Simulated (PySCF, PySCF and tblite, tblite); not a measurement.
# CH8S2Si2: conformers and averaged spectra, part 2 of 4

PySCF and tblite. Atoms count from 0.

## (4) GFN2-xTB relaxation, conformer 7

What the job is given:

```
{"job": {"xc": "GFN2-xTB", "basis": "xTB", "kind": "relax"}, "charge": 0, "multiplicity": 1}
C      2.216800    -0.504100    -0.502800
S      1.000500    -1.503600     0.383500
Si    -0.251300    -0.055500     1.362800
Si    -1.692900     0.955200    -0.165100
S     -2.896900    -0.509400    -1.174600
H      2.910200    -1.159600    -1.017600
H      1.713500     0.125300    -1.255100
H      2.775200     0.141300     0.191500
H      0.636900     0.956600     1.987700
H     -1.023400    -0.749300     2.436100
H     -2.598700     1.919200     0.511300
H     -0.903500     1.668100    -1.186000
H     -1.890600    -1.283700    -1.589500
```

The program printed:

```text
step      E/eV     max force
  0    -440.84476    0.983
  1    -440.88226    0.489
  2    -440.90041    0.260
  3    -440.90715    0.229
  4    -440.92060    0.332
  5    -440.92954    0.288
  6    -440.93743    0.203
  7    -440.94276    0.210
  8    -440.94826    0.213
  9    -440.95219    0.169
 10    -440.95406    0.095
 11    -440.95489    0.084
 12    -440.95556    0.076
 13    -440.95639    0.086
 14    -440.95722    0.081
 15    -440.95776    0.052
 16    -440.95801    0.050
 17    -440.95820    0.050
 18    -440.95847    0.056
 19    -440.95884    0.059
 20    -440.95920    0.054
 21    -440.95947    0.045
 22    -440.95969    0.042
 23    -440.95996    0.048
 24    -440.96031    0.068
 25    -440.96072    0.072
 26    -440.96109    0.046
 27    -440.96140    0.062
 28    -440.96172    0.070
 29    -440.96213    0.075
 30    -440.96252    0.070
 31    -440.96276    0.035
 32    -440.96276    0.035
 33    -440.96284    0.033
 34    -440.96307    0.038
 35    -440.96317    0.048
 36    -440.96343    0.047
 37    -440.96356    0.031
 38    -440.96367    0.027
 39    -440.96379    0.040
 40    -440.96397    0.054
 41    -440.96415    0.049
 42    -440.96429    0.033
 43    -440.96439    0.034
 44    -440.96451    0.032
 45    -440.96467    0.050
 46    -440.96483    0.049
 47    -440.96495    0.031
 48    -440.96505    0.034
 49    -440.96518    0.038
 50    -440.96538    0.058
 51    -440.96565    0.070
 52    -440.96587    0.054
 53    -440.96601    0.036
 54    -440.96613    0.037
 55    -440.96628    0.047
 56    -440.96651    0.056
 57    -440.96677    0.054
 58    -440.96699    0.039
 59    -440.96718    0.042
 60    -440.96737    0.040
 61    -440.96756    0.047
 62    -440.96773    0.041
 63    -440.96785    0.031
 64    -440.96796    0.039
 65    -440.96811    0.037
 66    -440.96830    0.043
 67    -440.96846    0.038
 68    -440.96856    0.019
 69    -440.96862    0.019
 70    -440.96869    0.033
 71    -440.96879    0.049
 72    -440.96893    0.052
 73    -440.96907    0.034
 74    -440.96915    0.017
 75    -440.96918    0.017
 76    -440.96922    0.023
 77    -440.96926    0.023
 78    -440.96930    0.019
 79    -440.96934    0.020
 80    -440.96938    0.017
 81    -440.96941    0.015
 82    -440.96943    0.013
 83    -440.96945    0.016
 84    -440.96947    0.017
 85    -440.96950    0.017
 86    -440.96953    0.018
 87    -440.96958    0.026
 88    -440.96964    0.033
 89    -440.96972    0.033
 90    -440.96979    0.023
 91    -440.96983    0.017
 92    -440.96987    0.021
 93    -440.96990    0.021
 94    -440.96994    0.015
 95    -440.96997    0.016
 96    -440.97000    0.017
 97    -440.97005    0.026
 98    -440.97009    0.027
 99    -440.97012    0.018
100    -440.97014    0.011
101    -440.97015    0.013
102    -440.97017    0.020
103    -440.97021    0.028
104    -440.97027    0.027
105    -440.97031    0.016
106    -440.97033    0.010
107    -440.97035    0.010
108    -440.97036    0.014
109    -440.97040    0.019
110    -440.97044    0.018
111    -440.97050    0.022
112    -440.97055    0.026
113    -440.97061    0.025
114    -440.97069    0.036
115    -440.97079    0.033
116    -440.97085    0.018
117    -440.97089    0.014
118    -440.97092    0.015
119    -440.97096    0.020
120    -440.97101    0.021
121    -440.97105    0.013
122    -440.97107    0.011
123    -440.97108    0.013
124    -440.97111    0.020
125    -440.97114    0.019
126    -440.97119    0.011
127    -440.97121    0.010
128    -440.97123    0.012
129    -440.97124    0.012
130    -440.97126    0.010
131    -440.97128    0.009
132    -440.97129    0.010
133    -440.97131    0.018
134    -440.97136    0.026
135    -440.97143    0.032
136    -440.97152    0.027
137    -440.97159    0.023
138    -440.97165    0.028
139    -440.97174    0.045
140    -440.97190    0.060
141    -440.97215    0.063
142    -440.97239    0.042
143    -440.97254    0.024
144    -440.97250    0.052
145    -440.97270    0.028
146    -440.97277    0.024
147    -440.97302    0.021
148    -440.97308    0.018
149    -440.97313    0.026
150    -440.97318    0.019
151    -440.97323    0.017
152    -440.97328    0.015
153    -440.97331    0.014
154    -440.97336    0.018
155    -440.97343    0.023
156    -440.97353    0.025
157    -440.97365    0.026
158    -440.97376    0.023
159    -440.97384    0.019
160    -440.97391    0.024
161    -440.97404    0.033
162    -440.97426    0.052
163    -440.97461    0.069
164    -440.97504    0.059
165    -440.97553    0.047
166    -440.97576    0.075
167    -440.97615    0.056
168    -440.97662    0.038
169    -440.97679    0.091
170    -440.97711    0.055
171    -440.97736    0.033
172    -440.97762    0.068
173    -440.97779    0.039
174    -440.97798    0.031
175    -440.97813    0.046
176    -440.97823    0.022
177    -440.97834    0.023
178    -440.97855    0.047
179    -440.97868    0.045
180    -440.97889    0.035
181    -440.97909    0.041
182    -440.97936    0.045
183    -440.97969    0.067
184    -440.97964    0.093
185    -440.98021    0.034
186    -440.98041    0.025
187    -440.98073    0.061
188    -440.98088    0.047
189    -440.98104    0.024
190    -440.98116    0.037
191    -440.98122    0.015
192    -440.98126    0.014
193    -440.98133    0.016
194    -440.98137    0.022
195    -440.98142    0.018
196    -440.98149    0.018
197    -440.98153    0.019
198    -440.98160    0.018
199    -440.98165    0.027
200    -440.98168    0.019
201    -440.98171    0.018
202    -440.98175    0.018
203    -440.98179    0.016
204    -440.98184    0.016
205    -440.98188    0.013
206    -440.98192    0.014
207    -440.98196    0.017
208    -440.98199    0.019
209    -440.98203    0.016
210    -440.98207    0.009
211    -440.98209    0.008
212    -440.98211    0.008
213    -440.98212    0.006
214    -440.98213    0.006
215    -440.98213    0.005
216    -440.98214    0.007
217    -440.98215    0.008
218    -440.98215    0.005
219    -440.98215    0.003
```

Gain 0.137 eV; displacement 0.63 Å root mean square.

GFN2-xTB relaxation, conformer 8:

What the job is given:

```
{"job": {"xc": "GFN2-xTB", "basis": "xTB", "kind": "relax"}, "charge": 0, "multiplicity": 1}
C     -2.297400    -0.160100    -0.003200
S     -1.300200     0.270400     1.424400
Si     0.423600     1.256800     0.576700
Si     2.104500    -0.225900     0.064300
S      1.382500    -1.858400    -1.133500
H     -1.773400    -0.832100    -0.676600
H     -3.214200    -0.659200     0.332100
H     -2.590500     0.748500    -0.545600
H      0.892400     2.275600     1.549400
H     -0.063500     1.963800    -0.643800
H      3.200500     0.440700    -0.670100
H      2.667500    -0.833700     1.313300
H      0.563700    -2.385900    -0.207300
```

The program printed:

```text
step      E/eV     max force
  0    -440.84694    0.997
  1    -440.89084    0.478
  2    -440.90901    0.243
  3    -440.91347    0.212
  4    -440.92854    0.235
  5    -440.93574    0.204
  6    -440.94151    0.158
  7    -440.94441    0.146
  8    -440.94659    0.117
  9    -440.94807    0.098
 10    -440.94916    0.076
 11    -440.94977    0.054
 12    -440.95029    0.054
 13    -440.95089    0.062
 14    -440.95150    0.065
 15    -440.95195    0.052
 16    -440.95219    0.046
 17    -440.95237    0.049
 18    -440.95260    0.057
 19    -440.95288    0.061
 20    -440.95313    0.046
 21    -440.95327    0.027
 22    -440.95327    0.027
 23    -440.95332    0.028
 24    -440.95354    0.031
 25    -440.95362    0.032
 26    -440.95379    0.032
 27    -440.95388    0.035
 28    -440.95402    0.036
 29    -440.95418    0.044
 30    -440.95439    0.040
 31    -440.95456    0.028
 32    -440.95470    0.033
 33    -440.95487    0.038
 34    -440.95512    0.050
 35    -440.95547    0.059
 36    -440.95581    0.051
 37    -440.95609    0.049
 38    -440.95637    0.049
 39    -440.95678    0.068
 40    -440.95740    0.090
 41    -440.95803    0.075
 42    -440.95846    0.053
 43    -440.95879    0.055
 44    -440.95908    0.051
 45    -440.95949    0.070
 46    -440.95997    0.067
 47    -440.96041    0.051
 48    -440.96078    0.048
 49    -440.96113    0.047
 50    -440.96149    0.046
 51    -440.96183    0.041
 52    -440.96210    0.041
 53    -440.96232    0.049
 54    -440.96256    0.046
 55    -440.96292    0.071
 56    -440.96346    0.084
 57    -440.96406    0.072
 58    -440.96450    0.065
 59    -440.96474    0.038
 60    -440.96485    0.025
 61    -440.96498    0.037
 62    -440.96516    0.047
 63    -440.96535    0.044
 64    -440.96548    0.024
 65    -440.96553    0.018
 66    -440.96556    0.022
 67    -440.96563    0.027
 68    -440.96572    0.030
 69    -440.96584    0.027
 70    -440.96594    0.030
 71    -440.96602    0.026
 72    -440.96610    0.027
 73    -440.96620    0.033
 74    -440.96628    0.025
 75    -440.96633    0.019
 76    -440.96637    0.020
 77    -440.96644    0.027
 78    -440.96659    0.050
 79    -440.96684    0.069
 80    -440.96718    0.070
 81    -440.96747    0.046
 82    -440.96767    0.047
 83    -440.96782    0.041
 84    -440.96798    0.038
 85    -440.96819    0.044
 86    -440.96841    0.037
 87    -440.96862    0.042
 88    -440.96878    0.047
 89    -440.96889    0.039
 90    -440.96898    0.034
 91    -440.96916    0.028
 92    -440.96929    0.027
 93    -440.96951    0.030
 94    -440.96969    0.030
 95    -440.96988    0.036
 96    -440.97010    0.043
 97    -440.97040    0.053
 98    -440.97076    0.066
 99    -440.97110    0.076
100    -440.97134    0.081
101    -440.97189    0.060
102    -440.97250    0.056
103    -440.97307    0.055
104    -440.97339    0.044
105    -440.97357    0.038
106    -440.97377    0.038
107    -440.97398    0.048
108    -440.97434    0.054
109    -440.97476    0.057
110    -440.97506    0.034
111    -440.97521    0.031
112    -440.97533    0.036
113    -440.97552    0.052
114    -440.97584    0.048
115    -440.97643    0.049
116    -440.97671    0.044
117    -440.97699    0.035
118    -440.97719    0.032
119    -440.97735    0.038
120    -440.97750    0.037
121    -440.97763    0.036
122    -440.97777    0.041
123    -440.97795    0.045
124    -440.97820    0.047
125    -440.97846    0.052
126    -440.97868    0.050
127    -440.97886    0.055
128    -440.97901    0.035
129    -440.97914    0.040
130    -440.97929    0.035
131    -440.97946    0.027
132    -440.97966    0.042
133    -440.97988    0.039
134    -440.98011    0.051
135    -440.98028    0.030
136    -440.98049    0.026
137    -440.98064    0.030
138    -440.98074    0.034
139    -440.98085    0.026
140    -440.98094    0.021
141    -440.98106    0.027
142    -440.98122    0.036
143    -440.98138    0.037
144    -440.98150    0.026
145    -440.98156    0.033
146    -440.98166    0.024
147    -440.98174    0.026
148    -440.98184    0.022
149    -440.98192    0.021
150    -440.98201    0.014
151    -440.98207    0.015
152    -440.98210    0.014
153    -440.98212    0.013
154    -440.98215    0.008
155    -440.98217    0.008
156    -440.98218    0.007
157    -440.98220    0.007
158    -440.98221    0.006
159    -440.98221    0.006
160    -440.98222    0.007
161    -440.98223    0.007
162    -440.98224    0.005
163    -440.98224    0.005
164    -440.98224    0.004
```

Relaxing gained 0.135 eV and moved the atoms by 0.74 Å on average (rms).

GFN2-xTB relaxation, conformer 9:

What the job is given:

```
{"job": {"xc": "GFN2-xTB", "basis": "xTB", "kind": "relax"}, "charge": 0, "multiplicity": 1}
C     -2.398000     0.471900    -0.114600
S     -1.485200    -0.312700    -1.455200
Si     0.118000    -1.357800    -0.420900
Si     1.650300     0.087500     0.508900
S      2.631100     1.313100    -0.931100
H     -3.266700     1.006600    -0.541900
H     -2.781700    -0.266800     0.589900
H     -1.776300     1.202600     0.422700
H      0.762000    -2.278000    -1.394600
H     -0.533500    -2.181100     0.640900
H      0.986200     0.986400     1.491400
H      2.702800    -0.673600     1.250600
H      3.386600     2.002200    -0.063800
```

The program printed:

```text
step      E/eV     max force
  0    -440.81960    0.971
  1    -440.86381    0.513
  2    -440.88102    0.261
  3    -440.88561    0.229
  4    -440.89681    0.222
  5    -440.90239    0.216
  6    -440.90873    0.233
  7    -440.91369    0.250
  8    -440.91881    0.217
  9    -440.92232    0.166
 10    -440.92449    0.141
 11    -440.92568    0.102
 12    -440.92656    0.077
 13    -440.92732    0.089
 14    -440.92799    0.068
 15    -440.92848    0.068
 16    -440.92879    0.056
 17    -440.92900    0.037
 18    -440.92900    0.037
 19    -440.92911    0.033
 20    -440.92943    0.035
 21    -440.92954    0.042
 22    -440.92981    0.040
 23    -440.92996    0.031
 24    -440.93014    0.039
 25    -440.93032    0.037
 26    -440.93058    0.050
 27    -440.93084    0.049
 28    -440.93107    0.047
 29    -440.93125    0.038
 30    -440.93143    0.035
 31    -440.93160    0.032
 32    -440.93174    0.029
 33    -440.93184    0.027
 34    -440.93195    0.035
 35    -440.93211    0.048
 36    -440.93233    0.052
 37    -440.93257    0.038
 38    -440.93274    0.027
 39    -440.93284    0.025
 40    -440.93292    0.024
 41    -440.93303    0.030
 42    -440.93320    0.038
 43    -440.93342    0.043
 44    -440.93365    0.045
 45    -440.93385    0.040
 46    -440.93404    0.041
 47    -440.93424    0.053
 48    -440.93443    0.050
 49    -440.93459    0.033
 50    -440.93471    0.029
 51    -440.93485    0.033
 52    -440.93506    0.057
 53    -440.93536    0.072
 54    -440.93564    0.062
 55    -440.93581    0.039
 56    -440.93589    0.025
 57    -440.93594    0.025
 58    -440.93600    0.028
 59    -440.93609    0.030
 60    -440.93619    0.028
 61    -440.93627    0.026
 62    -440.93633    0.024
 63    -440.93639    0.019
 64    -440.93648    0.026
 65    -440.93662    0.030
 66    -440.93676    0.026
 67    -440.93686    0.022
 68    -440.93694    0.018
 69    -440.93702    0.021
 70    -440.93713    0.025
 71    -440.93724    0.029
 72    -440.93734    0.028
 73    -440.93745    0.027
 74    -440.93757    0.034
 75    -440.93771    0.037
 76    -440.93779    0.023
 77    -440.93783    0.024
 78    -440.93786    0.016
 79    -440.93789    0.011
 80    -440.93793    0.016
 81    -440.93797    0.016
 82    -440.93800    0.013
 83    -440.93802    0.009
 84    -440.93803    0.012
 85    -440.93805    0.014
 86    -440.93807    0.013
 87    -440.93810    0.012
 88    -440.93812    0.011
 89    -440.93814    0.009
 90    -440.93816    0.007
 91    -440.93817    0.006
 92    -440.93818    0.007
 93    -440.93820    0.010
 94    -440.93822    0.013
 95    -440.93825    0.012
 96    -440.93827    0.011
 97    -440.93830    0.012
 98    -440.93834    0.016
 99    -440.93839    0.017
100    -440.93842    0.015
101    -440.93845    0.013
102    -440.93847    0.011
103    -440.93849    0.008
104    -440.93850    0.006
105    -440.93850    0.006
106    -440.93851    0.006
107    -440.93851    0.007
108    -440.93852    0.006
109    -440.93853    0.005
110    -440.93853    0.006
111    -440.93854    0.007
112    -440.93854    0.006
113    -440.93854    0.005
114    -440.93855    0.005
115    -440.93855    0.003
```

The energy fell by 0.119 eV, and the atoms moved 0.21 Å (root mean square).

## (5) Shieldings, conformer 1: CAM-B3LYP/pcSseg-1 in methanol

What the job is given:

```
{"job": {"xc": "CAM-B3LYP", "basis": "pcSseg-1", "solvent": "methanol", "kind": "nmr", "pop": true}, "charge": 0, "multiplicity": 1}
C      2.924741     0.128886     0.474081
S      1.294959     0.101825     1.271986
Si     0.049900    -0.018123    -0.471507
Si    -2.096277    -0.063366     0.343467
S     -3.283585    -0.182843    -1.452336
H      3.664287     0.188655     1.265489
H      3.063749    -0.782890    -0.098263
H      2.998173     0.998454    -0.171426
H      0.491397    -1.207139    -1.207935
H      0.404768     1.133533    -1.307450
H     -2.482266    -1.222611     1.148066
H     -2.569123     1.127888     1.048798
H     -4.465112    -0.201783    -0.860699
```

The program printed:

```text
coarse grid: 12544 points
cycle   1  E = -1418.2121163883  dE =  1.899e-01  |g| = 3.187e-01  |ddm| = 3.212e+00
cycle   2  E = -1418.2342358272  dE = -2.212e-02  |g| = 2.350e-01  |ddm| = 7.283e-01
cycle   3  E = -1418.2478094115  dE = -1.357e-02  |g| = 2.597e-02  |ddm| = 3.107e-01
cycle   4  E = -1418.2479721003  dE = -1.627e-04  |g| = 6.111e-03  |ddm| = 3.514e-02
cycle   5  E = -1418.2479864879  dE = -1.439e-05  |g| = 2.452e-03  |ddm| = 1.235e-02
cycle   6  E = -1418.2479880425  dE = -1.555e-06  |g| = 5.501e-04  |ddm| = 2.705e-03
final grid: 101528 points
cycle   7  E = -1418.2774100618  dE = -9.254e-06  |g| = 1.932e-03  |ddm| = 7.735e-03
cycle   8  E = -1418.2774103790  dE = -3.172e-07  |g| = 1.463e-03  |ddm| = 2.758e-03
cycle   9  E = -1418.2774108518  dE = -4.728e-07  |g| = 2.008e-04  |ddm| = 1.092e-03
cycle  10  E = -1418.2774108619  dE = -1.008e-08  |g| = 5.153e-05  |ddm| = 2.349e-04
cycle  11  E = -1418.2774108628  dE = -8.813e-10  |g| = 8.525e-06  |ddm| = 8.644e-05
converged SCF energy = -1418.2774108628

GIAO shielding tensors (ppm)
atom      isotropic    diamagn.    paramagn.     s11        s22        s33       span
  0 C      168.121     249.453     -81.331    154.646    159.637    190.082     35.436
  1 S      737.807    1060.397    -322.590    638.034    644.547    930.840    292.806
  2 Si     387.014     880.357    -493.343    337.094    368.733    455.216    118.122
  3 Si     401.794     878.660    -476.865    362.844    402.368    440.171     77.327
  4 S      801.551    1057.119    -255.568    683.493    732.525    988.634    305.142
  5 H       29.455      28.176       1.279     23.319     26.508     38.538     15.220
  6 H       29.590      29.682      -0.092     24.046     27.580     37.144     13.097
  7 H       29.589      29.682      -0.093     24.044     27.576     37.147     13.102
  8 H       27.201      30.201      -3.000     23.151     26.379     32.072      8.921
  9 H       27.201      30.201      -3.000     23.152     26.380     32.071      8.919
 10 H       26.980      29.287      -2.307     22.534     26.152     32.254      9.720
 11 H       26.981      29.288      -2.308     22.534     26.153     32.254      9.720
 12 H       31.109      27.716       3.393     22.118     26.707     44.502     22.384
```

Wall time 29 s (1 thread of Intel Xeon Platinum 8259CL at 2.50GHz, shared host).

In short: HOMO -8.22 eV, LUMO 0.29 eV; dipole 0.83 D.

## (6) Shieldings, conformer 2: CAM-B3LYP/pcSseg-1 in methanol

What the job is given:

```
{"job": {"xc": "CAM-B3LYP", "basis": "pcSseg-1", "solvent": "methanol", "kind": "nmr", "pop": false}, "charge": 0, "multiplicity": 1}
C     -2.834359     0.522311    -0.115973
S     -1.604521    -0.758921     0.260269
Si     0.193663     0.367928    -0.051595
Si     1.908714    -1.098046     0.414412
S      3.765994    -0.090775    -0.021477
H     -2.712441     0.852876    -1.142641
H     -3.811902     0.070917     0.016310
H     -2.713161     1.355413     0.569206
H      0.088622     1.556603     0.800955
H      0.132010     0.869423    -1.431900
H      2.098492    -1.427265     1.821107
H      1.932269    -2.334203    -0.367526
H      3.552232     0.114226    -1.311754
```

The program printed:

```text
coarse grid: 12544 points
cycle   1  E = -1418.2133991854  dE =  1.793e-01  |g| = 3.197e-01  |ddm| = 3.210e+00
cycle   2  E = -1418.2350167990  dE = -2.162e-02  |g| = 2.394e-01  |ddm| = 7.285e-01
cycle   3  E = -1418.2493698388  dE = -1.435e-02  |g| = 2.567e-02  |ddm| = 3.139e-01
cycle   4  E = -1418.2495333081  dE = -1.635e-04  |g| = 6.125e-03  |ddm| = 3.627e-02
cycle   5  E = -1418.2495480916  dE = -1.478e-05  |g| = 2.389e-03  |ddm| = 1.242e-02
cycle   6  E = -1418.2495495782  dE = -1.487e-06  |g| = 5.949e-04  |ddm| = 2.614e-03
final grid: 101528 points
cycle   7  E = -1418.2792092446  dE = -8.883e-06  |g| = 1.870e-03  |ddm| = 7.953e-03
cycle   8  E = -1418.2792095521  dE = -3.075e-07  |g| = 1.397e-03  |ddm| = 2.720e-03
cycle   9  E = -1418.2792099794  dE = -4.272e-07  |g| = 1.992e-04  |ddm| = 1.057e-03
cycle  10  E = -1418.2792099895  dE = -1.013e-08  |g| = 5.402e-05  |ddm| = 2.451e-04
cycle  11  E = -1418.2792099905  dE = -1.019e-09  |g| = 9.488e-06  |ddm| = 9.955e-05
cycle  12  E = -1418.2792099906  dE = -5.002e-11  |g| = 2.877e-06  |ddm| = 2.621e-05
converged SCF energy = -1418.2792099906

GIAO shielding tensors (ppm)
atom      isotropic    diamagn.    paramagn.     s11        s22        s33       span
  0 C      168.477     249.632     -81.156    155.376    159.886    190.168     34.792
  1 S      736.494    1060.606    -324.112    637.219    644.533    927.731    290.512
  2 Si     388.181     880.832    -492.651    334.334    373.953    456.257    121.923
  3 Si     401.045     878.816    -477.770    361.006    402.580    439.549     78.543
  4 S      798.697    1057.046    -258.350    702.186    721.274    972.629    270.443
  5 H       29.633      30.030      -0.397     24.079     27.621     37.198     13.119
  6 H       29.502      28.363       1.139     23.380     26.559     38.565     15.185
  7 H       29.639      29.942      -0.303     24.123     27.637     37.157     13.034
  8 H       27.285      30.591      -3.306     23.434     26.342     32.078      8.644
  9 H       27.304      30.943      -3.639     23.355     26.478     32.079      8.724
 10 H       27.178      28.762      -1.584     23.122     26.353     32.059      8.937
 11 H       26.929      29.052      -2.123     21.968     26.522     32.298     10.330
 12 H       31.447      30.649       0.798     22.867     27.935     43.538     20.671
```

It took 26 s on 1 thread of Intel Xeon Platinum 8259CL at 2.50GHz, shared host.

Key values: HOMO -8.21 eV, LUMO 0.39 eV; dipole 2.73 D.

(Continued in part 3 of 4.)
